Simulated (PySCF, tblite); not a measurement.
# C2H10GeOSi2: geometry, infrared bands and NMR shifts

What infrared bands and NMR shifts should C2H10GeOSi2 (`C[Si@@H]1C[Si@@H](O)[GeH2]1`) show?

Computed with tblite 0.8.0 and PySCF 2.14.0, with density-fitted response routines of our own, on a single molecule in the gas phase. Atoms count from 0, in the outputs and in this text.

### Step 1. The starting structure

16 atoms, charge 0, multiplicity 1; geometry from: force field or distance geometry start.

Bonds of the start (Å): C0–Si1 1.85, Si1–C2 1.88, C2–Si3 1.86, Si3–O4 1.71, Si3–Ge5 2.30, Ge5–Si1 2.30, C0–H6 1.12, C0–H7 1.12, C0–H8 1.10, Si1–H9 1.45, C2–H10 1.12, C2–H11 1.10, Si3–H12 1.48, O4–H13 0.98, Ge5–H14 1.54, Ge5–H15 1.55.

### Step 2. Optimising the geometry with GFN2-xTB

What the job is given:

```
{"job": {"kind": "relax", "xc": "GFN2-xTB", "basis": "xTB"}, "charge": 0, "multiplicity": 1}
C     -2.421800    -0.398200     0.362600
Si    -0.857900    -0.170000    -0.595500
C      0.584200    -1.243100    -0.055200
Si     1.504000     0.089300     0.867700
O      3.145700     0.229800     0.418800
Ge     0.264900     1.768300    -0.090200
H     -2.949700    -1.288700    -0.053800
H     -2.225300    -0.530000     1.454700
H     -3.086900     0.468800     0.216000
H     -1.051000    -0.301000    -2.028400
H      1.168400    -1.560700    -0.950600
H      0.299500    -2.068000     0.616900
H      1.284300    -0.000900     2.328800
H      3.768600    -0.167200     1.057400
H      0.944200     2.495100    -1.269500
H     -0.379000     2.685400     0.976300
```

The run is started by

```sh
$ OMP_NUM_THREADS=1 python probes_run.py task.json out
```

This one command runs all jobs of the session in turn.

What it wrote:

```text
step      E/eV     max force
  0    -512.15882    2.849
  1    -512.38716    1.079
  2    -512.46986    0.692
  3    -512.52048    0.690
  4    -512.60288    0.451
  5    -512.62532    0.396
  6    -512.66094    0.466
  7    -512.68489    0.386
  8    -512.70830    0.359
  9    -512.72274    0.253
 10    -512.73040    0.257
 11    -512.73488    0.205
 12    -512.73837    0.182
 13    -512.74091    0.127
 14    -512.74304    0.121
 15    -512.74521    0.133
 16    -512.74765    0.179
 17    -512.75011    0.151
 18    -512.75212    0.129
 19    -512.75364    0.098
 20    -512.75498    0.126
 21    -512.75610    0.121
 22    -512.75688    0.070
 23    -512.75748    0.068
 24    -512.75812    0.079
 25    -512.75896    0.124
 26    -512.75999    0.124
 27    -512.76107    0.090
 28    -512.76213    0.085
 29    -512.76335    0.095
 30    -512.76484    0.142
 31    -512.76631    0.130
 32    -512.76736    0.132
 33    -512.76758    0.206
 34    -512.76868    0.083
 35    -512.76933    0.091
 36    -512.77020    0.102
 37    -512.77069    0.061
 38    -512.77106    0.037
 39    -512.77130    0.033
 40    -512.77157    0.038
 41    -512.77185    0.060
 42    -512.77209    0.041
 43    -512.77231    0.039
 44    -512.77252    0.031
 45    -512.77282    0.047
 46    -512.77304    0.044
 47    -512.77329    0.036
 48    -512.77348    0.032
 49    -512.77364    0.031
 50    -512.77378    0.037
 51    -512.77394    0.033
 52    -512.77415    0.048
 53    -512.77441    0.054
 54    -512.77467    0.040
 55    -512.77488    0.035
 56    -512.77505    0.038
 57    -512.77528    0.041
 58    -512.77567    0.064
 59    -512.77633    0.087
 60    -512.77720    0.097
 61    -512.77802    0.069
 62    -512.77867    0.060
 63    -512.77926    0.058
 64    -512.77957    0.102
 65    -512.78027    0.086
 66    -512.78072    0.047
 67    -512.78116    0.037
 68    -512.78138    0.044
 69    -512.78192    0.065
 70    -512.78237    0.058
 71    -512.78268    0.033
 72    -512.78277    0.029
 73    -512.78286    0.024
 74    -512.78296    0.024
 75    -512.78320    0.033
 76    -512.78333    0.034
 77    -512.78344    0.026
 78    -512.78348    0.021
 79    -512.78354    0.018
 80    -512.78362    0.029
 81    -512.78373    0.033
 82    -512.78381    0.022
 83    -512.78385    0.016
 84    -512.78388    0.016
 85    -512.78393    0.023
 86    -512.78401    0.029
 87    -512.78410    0.025
 88    -512.78417    0.024
 89    -512.78423    0.025
 90    -512.78432    0.026
 91    -512.78445    0.039
 92    -512.78461    0.038
 93    -512.78473    0.024
 94    -512.78480    0.017
 95    -512.78485    0.020
 96    -512.78494    0.032
 97    -512.78506    0.037
 98    -512.78520    0.028
 99    -512.78530    0.026
100    -512.78537    0.022
101    -512.78547    0.033
102    -512.78561    0.039
103    -512.78575    0.031
104    -512.78583    0.022
105    -512.78588    0.019
106    -512.78593    0.019
107    -512.78600    0.028
108    -512.78608    0.030
109    -512.78616    0.030
110    -512.78623    0.024
111    -512.78632    0.028
112    -512.78647    0.050
113    -512.78671    0.070
114    -512.78698    0.065
115    -512.78718    0.033
116    -512.78729    0.035
117    -512.78736    0.028
118    -512.78749    0.044
119    -512.78771    0.053
120    -512.78798    0.040
121    -512.78819    0.028
122    -512.78830    0.025
123    -512.78838    0.035
124    -512.78848    0.036
125    -512.78864    0.028
126    -512.78881    0.024
127    -512.78893    0.022
128    -512.78903    0.021
129    -512.78910    0.027
130    -512.78917    0.017
131    -512.78923    0.019
132    -512.78929    0.016
133    -512.78933    0.019
134    -512.78938    0.015
135    -512.78944    0.017
136    -512.78955    0.020
137    -512.78961    0.020
138    -512.78971    0.019
139    -512.78979    0.020
140    -512.78987    0.018
141    -512.78994    0.021
142    -512.79001    0.020
143    -512.79010    0.020
144    -512.79018    0.025
145    -512.79025    0.018
146    -512.79031    0.022
147    -512.79040    0.023
148    -512.79051    0.026
149    -512.79062    0.029
150    -512.79068    0.016
151    -512.79071    0.013
152    -512.79072    0.009
```

Along the way: (not every step is listed)

```csv
step,energy from step 0 (eV),largest force (eV/Å)
0,0.0000,2.8486
1,-0.2283,1.0792
2,-0.3110,0.6924
3,-0.3617,0.6901
4,-0.4441,0.4505
5,-0.4665,0.3963
6,-0.5021,0.4660
7,-0.5261,0.3862
8,-0.5495,0.3592
21,-0.5973,0.1206
34,-0.6099,0.0828
47,-0.6145,0.0365
60,-0.6184,0.0975
73,-0.6240,0.0239
86,-0.6252,0.0295
99,-0.6265,0.0258
112,-0.6277,0.0505
125,-0.6298,0.0278
138,-0.6309,0.0195
147,-0.6316,0.0230
148,-0.6317,0.0258
149,-0.6318,0.0295
150,-0.6319,0.0162
151,-0.6319,0.0133
152,-0.6319,0.0088
```

Close pairs (by a distance rule), those that changed most:

```
   bond  before (Å)  after (Å)  change (Å)
Si1–Ge5       2.296      2.374      +0.078
 Si3–O4       1.708      1.630      -0.077
 C2–Si3       1.864      1.930      +0.066
 Si1–C2       1.877      1.929      +0.052
 C0–Si1       1.848      1.900      +0.052
Si3–Ge5       2.296      2.342      +0.046
  C0–H7       1.117      1.086      -0.031
  C0–H6       1.116      1.085      -0.030
```

The next job starts from the end point, and lists it.

### Step 3. Vibrational analysis with GFN2-xTB

What the job is given:

```
{"job": {"kind": "ir", "xc": "GFN2-xTB", "basis": "xTB"}, "charge": 0, "multiplicity": 1}
C     -2.565871    -0.455319     0.056839
Si    -0.812409    -0.129574    -0.598206
C      0.521989    -1.165199     0.333862
Si     1.738314     0.190364     0.971980
O      3.112401     0.234860     0.095603
Ge     0.286250     1.836238     0.154358
H     -2.859401    -1.489989    -0.088929
H     -2.632244    -0.234993     1.118271
H     -3.289980     0.168786    -0.456680
H     -0.778242    -0.399011    -2.047285
H      1.005051    -1.894870    -0.314657
H      0.088338    -1.735877     1.153813
H      2.066423    -0.022923     2.387857
H      3.721655    -0.499125     0.105098
H      0.799267     2.895111    -0.798887
H     -0.409140     2.710466     1.183037
```

What it wrote:

```text
mode    cm-1     km/mol
  1      26.5      0.04
  2     108.8      1.52
  3     120.9      0.14
  4     132.2      3.54
  5     145.8      3.22
  6     211.5      8.95
  7     265.8      7.70
  8     274.1     34.67
  9     294.1     70.58
 10     325.4     29.64
 11     360.7     11.89
 12     416.9    214.00
 13     491.5     12.06
 14     574.3     95.90
 15     586.9    123.48
 16     616.0     22.55
 17     631.5     40.22
 18     664.2    234.24
 19     695.5     98.61
 20     697.5    168.14
 21     765.0     99.02
 22     797.7     85.58
 23     816.6    331.82
 24     821.2    104.51
 25     862.7    212.75
 26     882.7    175.30
 27     963.0      1.65
 28    1101.6     77.67
 29    1365.0      7.64
 30    1464.5      2.07
 31    1485.9      0.19
 32    1490.2      0.47
 33    1814.2    449.97
 34    1898.4    620.19
 35    2144.5    397.42
 36    2177.6    464.19
 37    2980.6     38.76
 38    2992.3     14.35
 39    3033.6     28.16
 40    3040.8     28.36
 41    3045.3     20.55
 42    3641.4      2.68
```

Which atoms move in the most intense modes:

| cm⁻¹ | km/mol | atoms |
| --- | --- | --- |
| 417 | 214.0 | H14 29 %, H9 19 %, H15 19 %, H12 19 % |
| 664 | 234.2 | H12 41 %, C2 18 % |
| 817 | 331.8 | H6 30 %, H13 19 %, H7 12 %, C0 11 % |
| 863 | 212.8 | H15 43 %, H14 41 % |
| 1814 | 450.0 | H15 63 %, H14 36 % |
| 1898 | 620.2 | H14 62 %, H15 36 % |
| 2144 | 397.4 | H9 97 % |
| 2178 | 464.2 | H12 97 % |

### Step 4. Nuclear shieldings: PBE0/pcSseg-1

Same as in step 3 but for these lines:

```diff
@@ -1,2 +1,2 @@
-{"job": {"kind": "ir", "xc": "GFN2-xTB", "basis": "xTB"}, "charge": 0, "multiplicity": 1}
+{"job": {"kind": "nmr", "xc": "PBE0", "basis": "pcSseg-1"}, "charge": 0, "multiplicity": 1}
 C     -2.565871    -0.455319     0.056839
```

Method: GIAO PBE0/pcSseg-1 NMR shielding, non-relativistic, gas phase.

What it wrote:

```text
coarse grid: 60504 points
cycle   1  E = -2812.3936085231  dE = -1.778e-01  |g| = 1.142e+00  |ddm| = 3.831e+00
cycle   2  E = -2812.2336800915  dE =  1.599e-01  |g| = 1.414e+00  |ddm| = 2.108e+00
cycle   3  E = -2812.5462507753  dE = -3.126e-01  |g| = 2.015e-01  |ddm| = 1.613e+00
cycle   4  E = -2812.5528361123  dE = -6.585e-03  |g| = 6.431e-02  |ddm| = 2.202e-01
cycle   5  E = -2812.5534579775  dE = -6.219e-04  |g| = 1.292e-02  |ddm| = 6.247e-02
cycle   6  E = -2812.5535042758  dE = -4.630e-05  |g| = 2.914e-03  |ddm| = 1.965e-02
cycle   7  E = -2812.5535064729  dE = -2.197e-06  |g| = 1.038e-03  |ddm| = 4.141e-03
final grid: 124240 points
cycle   8  E = -2812.5534984365  dE =  1.387e-07  |g| = 1.353e-03  |ddm| = 2.876e-03
cycle   9  E = -2812.5534980642  dE =  3.723e-07  |g| = 1.844e-03  |ddm| = 3.271e-03
cycle  10  E = -2812.5534988965  dE = -8.323e-07  |g| = 6.536e-05  |ddm| = 1.839e-03
cycle  11  E = -2812.5534988977  dE = -1.227e-09  |g| = 2.170e-05  |ddm| = 1.013e-04
cycle  12  E = -2812.5534988978  dE = -8.686e-11  |g| = 2.693e-06  |ddm| = 1.982e-05
converged SCF energy = -2812.5534988978

GIAO shielding tensors (ppm)
atom      isotropic    diamagn.    paramagn.     s11        s22        s33       span
  0 C      187.851     252.463     -64.612    180.407    189.371    193.774     13.367
  1 Si     370.573     881.029    -510.456    333.392    375.799    402.527     69.135
  2 C      172.332     261.386     -89.054    150.295    175.865    190.834     40.539
  3 Si     331.934     878.518    -546.584    276.186    338.006    381.610    105.425
  4 O      304.035     383.911     -79.876    264.227    308.163    339.714     75.486
  5 Ge    1635.454    2763.234   -1127.781   1502.245   1597.697   1806.419    304.174
  6 H       31.206      29.619       1.587     26.429     28.261     38.926     12.497
  7 H       31.323      31.419      -0.096     26.815     30.129     37.024     10.209
  8 H       31.390      29.183       2.207     26.655     28.310     39.204     12.549
  9 H       26.524      29.684      -3.160     23.584     24.537     31.451      7.866
 10 H       30.891      32.348      -1.457     26.623     28.295     37.754     11.132
 11 H       31.159      32.775      -1.616     26.555     29.763     37.160     10.605
 12 H       25.437      28.420      -2.984     21.995     23.906     30.409      8.414
 13 H       30.604      29.417       1.187     22.476     24.906     44.430     21.954
 14 H       27.592      30.906      -3.314     21.616     21.941     39.218     17.603
 15 H       27.836      31.297      -3.461     22.089     22.757     38.661     16.572
```

It took 53 s on 1 thread of Arm Neoverse N1, shared host; peak memory 0.79 GiB.

Shifts follow as δ = σ(reference) − σ, with reference shieldings (ppm) from runs at the same level and on the same kind of geometry: 1H TMS 31.72, 13C TMS 186.9, 29Si TMS 349.2, 17O H2O 336.1, 73Ge GeMe4 1331. The references are single molecules in the gas phase, so shifts against H2O, NH3, PH3, H3PO4 or CFCl3 are not on the usual liquid scales and can be off by tens of ppm. Atoms listed in one row are averaged.

```csv
atoms,environment,σ (ppm),δ (ppm)
C2,sp3 CH2 bonded to 2 Si,172.3,14.6
C0,methyl carbon bonded to Si,187.9,-0.9
H12,"hydrogen on a silicon bonded to C, Ge, O, in a 4-membered ring",25.44,6.28
H9,"hydrogen on a silicon bonded to 2 C, Ge, in a 4-membered ring",26.52,5.19
H14,"hydrogen on a germanium bonded to 2 Si, in a 4-membered ring",27.59,4.13
H15,"hydrogen on a germanium bonded to 2 Si, in a 4-membered ring",27.84,3.88
H13,hydrogen on an oxygen bonded to Si,30.60,1.11
H10,hydrogen on an sp3 CH2 bonded to 2 Si,30.89,0.83
H11,hydrogen on an sp3 CH2 bonded to 2 Si,31.16,0.56
"H6, H7, H8",hydrogen on a methyl carbon bonded to Si,31.31,0.41
Si3,"silicon bonded to C, Ge, O, H, in a 4-membered ring",331.9,17.2
Si1,"silicon bonded to 2 C, Ge, H, in a 4-membered ring",370.6,-21.4
O4,"oxygen bonded to Si, H",304.0,32.0
Ge5,"germanium bonded to 2 Si, 2 H, in a 4-membered ring",1635,-304
```

The run also stored atomic charges by several schemes (e):

| atoms | Mulliken | IAO | Hirshfeld | ESP fit |
| --- | --- | --- | --- | --- |
| C0 | -0.61 | -0.70 | -0.21 | -0.65 |
| Si1 | 0.76 | 0.66 | 0.29 | 0.64 |
| C2 | -0.90 | -0.85 | -0.27 | -0.65 |
| Si3 | 0.99 | 0.91 | 0.33 | 0.75 |
| O4 | -0.55 | -0.79 | -0.31 | -0.71 |
| Ge5 | -0.54 | -0.01 | 0.12 | -0.27 |

Mayer bond orders: C0–Si1 0.98, Si1–C2 0.88, C2–Si3 0.85, Si3–O4 1.05, Si3–Ge5 0.83, Ge5–Si1 0.86.

Ring of atoms Si1, C2, Si3, Ge5: NICS(0) 2.2, NICS(1) -0.5, NICS(1)zz 6.4 ppm (means of both faces).

### Step 5. Summary of results

```
                                                              quantity                                               value
                             strongest single infrared mode (GFN2-xTB)                               1898 cm⁻¹, 620 km/mol
                                          zero-point energy (GFN2-xTB)                                       67.5 kcal/mol
                                13C shifts against TMS (PBE0/pcSseg-1)                                      14.6, -0.9 ppm
1H shifts against TMS (PBE0/pcSseg-1, means over atoms taken as alike)  6.28, 5.19, 4.13, 3.88, 1.11, 0.83, 0.56, 0.41 ppm
                               29Si shifts against TMS (PBE0/pcSseg-1)                                     17.2, -21.4 ppm
                                17O shifts against H2O (PBE0/pcSseg-1)                                            32.0 ppm
                             73Ge shifts against GeMe4 (PBE0/pcSseg-1)                                            -304 ppm
```

The optimisation took 152 steps and gained 0.632 eV; among the close pairs (by a distance rule), Si1–Ge5 changed most, from 2.296 to 2.374 Å. No mode is imaginary among the 42: a minimum at this level. The strongest single mode, at 1898 cm⁻¹, moves mainly H14 and H15. Unscaled tight-binding wavenumbers are off by several per cent, some by more. Its intensities can rank the bands wrongly. At PBE0/pcSseg-1: The largest span, 304 ppm, is at Ge5, where the paramagnetic term is -1128 ppm. Spin-orbit coupling is left out, which matters for shieldings and couplings at and beside the heavy atoms.
